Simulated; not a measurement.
**CH4N2S (thiourea): r2SCAN/def2-SVPD**

What is the electronic atomisation energy of CH4N2S (thiourea) at r2SCAN/def2-SVPD? 

Program for the calculation: unnamed code.

37 further runs of the same task are left out: 37 set aside as unsound or not needed.

### 1 Starting point

CH4N2S: 8 atoms, total charge 0, spin state singlet. As SMILES, `NC(N)=S`. Geometry: relaxed at PBE0-D4/def2-TZVP. This is one conformer, not always the lowest.

Bond lengths: N1–C2 1.355 Å, C2–N3 1.355 Å, C2–S4 1.656 Å, N1–H5 1.005 Å, N1–H6 1.007 Å, N3–H7 1.005 Å, N3–H8 1.007 Å. Angles: N1–C2–N3 114.9°, N1–C2–S4 122.5°, N3–C2–S4 122.5°, C2–N1–H5 115.6°, C2–N1–H6 120.3°, C2–N3–H7 115.6°, C2–N3–H8 120.3°, H5–N1–H6 117.1°, H7–N3–H8 117.1°.

### 2 The energy at r2SCAN/def2-SVPD

Contents of run.yaml:

```yaml
crystal:
  periodic: [false, false, false]
  atoms:
    - {symbol: "N", position_ang: [0.139170, 1.124690, -0.314810]}
    - {symbol: C, position_ang: [-0.211140, -0.183550, -0.349750]}
    - {symbol: N, position_ang: [0.125480, -0.894630, 0.753200]}
    - {symbol: S, position_ang: [-0.991870, -0.862260, -1.643000]}
    - {symbol: H, position_ang: [-0.222080, 1.691000, -1.061710]}
    - {symbol: H, position_ang: [0.309600, 1.581210, 0.566090]}
    - {symbol: H, position_ang: [-0.004930, -1.888350, 0.685650]}
    - {symbol: H, position_ang: [0.855790, -0.568120, 1.364330]}
basis:
  gaussian:
    orbitals: def2-SVPD
hamiltonian:
  xc: {name: r2SCAN}
accuracy: high
output: {orbitals: {seedname: orbitals}}
```

The run is started by

```bash
dft run run.yaml --threads 1 --pin off --max-ram 3480MiB --events-out events.jsonl --progress --plain --runs-dir runs
```

Output:

```text
Warning: RAYON_NUM_THREADS=1 ignored (pool sized by the plan → 1); use --threads N
Functional definition: r2SCAN
  name "r2SCAN"
  parameter k0 = 0.174
  parameter k1 = 0.065
  parameter a1 = 4.9479
  exchange = r2scan_x(k0 = k0, k1 = k1, a1 = a1)
  correlation = r2scan_c
2437 factors; integrals over basis functions are off by at most 4.0e-9 eV
mean field evaluation 1: about -14902.0485 eV, gradient 5.9e1 eV
mean field evaluation 2: about -14891.7798 eV, gradient 8.7e1 eV
mean field evaluation 4: about -14909.0443 eV, gradient 5.8e0 eV
mean field evaluation 8: about -14909.1325 eV, gradient 9.9e-2 eV
mean field evaluation 16: about -14909.1325 eV, gradient 2.8e-6 eV
mean field -14909.13248616 eV, -547.9005130932 hartree, gradient 2.7e-8 eV, S^2 0.000000; 0 other end points of the search recorded, 0 dependent functions left out
reference -14909.13248722 eV, -547.9005131322 hartree; 20, 20 occupied and 99, 99 virtual orbitals, 2437 factors
Total energy: -14909.13248722 eV, -547.9005131322 hartree
```

Wall time 17 s (1 thread of Arm Neoverse V1, shared host); peak memory 0.41 GiB.

### 3 The C atom, same level

Contents of molecule.yaml:

```yaml
crystal:
  periodic: [false, false, false]
  atoms:
    - {symbol: C, position_ang: [0.000000, 0.000000, 0.000000]}
basis:
  gaussian: {orbitals: def2-SVPD}
magnetization: {spin_polarized: true, initial_magnetization: 2}
hamiltonian: {xc: r2scan}
accuracy: high
```

Run the same way, it converges to -37.78828 Eh (log not shown).

### 4 The H atom

Contents of in.yaml:

```yaml
crystal:
  periodic: [false, false, false]
  atoms:
    - symbol: H
      position_ang: [0.000000, 0.000000, 0.000000]
basis:
  gaussian:
    orbitals: def2-SVPD
magnetization:
  spin_polarized: true
  initial_magnetization: 1
hamiltonian:
  xc: r2scan
accuracy: high
```

Run the same way, it converges to -0.49921 Eh (log not shown).

### 5 The N atom

Contents of run.yaml:

```yaml
crystal:
  periodic: [false, false, false]
  atoms:
    - {symbol: "N", position_ang: [0.000000, 0.000000, 0.000000]}
basis:
  gaussian: {orbitals: def2-SVPD}
magnetization: {spin_polarized: true, initial_magnetization: 3}
hamiltonian: {xc: r2scan}
accuracy: high
```

Run the same way, it converges to -54.51625 Eh (log not shown).

### 6 The S atom at the same level

Contents of job.yaml:

```yaml
crystal:
  periodic: [false, false, false]
  atoms:
    - {symbol: S, position_ang: [0.000000, 0.000000, 0.000000]}
basis:
  gaussian: {orbitals: def2-SVPD}
hamiltonian: {xc: {name: r2SCAN}}
accuracy: high
magnetization: {spin_polarized: true, initial_magnetization: 2}
```

Run the same way, it converges to -397.95417 Eh (log not shown).

### 7 Outcome

At r2SCAN/def2-SVPD:

| quantity | value |
| --- | --- |
| molecule: total energy | -547.90051 Eh |
| molecule: HOMO energy | -5.17 eV |
| molecule: LUMO energy | -1.02 eV |
| molecule: HOMO–LUMO gap | 4.14 eV |
| C atom: total energy | -37.78828 Eh |
| C atom: ⟨S²⟩ | 2.006 |
| H atom: total energy | -0.49921 Eh |
| H atom: ⟨S²⟩ | 0.750 |
| N atom: total energy | -54.51625 Eh |
| N atom: ⟨S²⟩ | 3.756 |
| S atom: total energy | -397.95417 Eh |
| S atom: ⟨S²⟩ | 2.005 |
| electronic atomisation energy | 30.714 eV |

What this shows: Taking the molecule apart into free atoms costs 30.71 eV (2963 kJ/mol), before zero-point energy and without spin-orbit coupling.
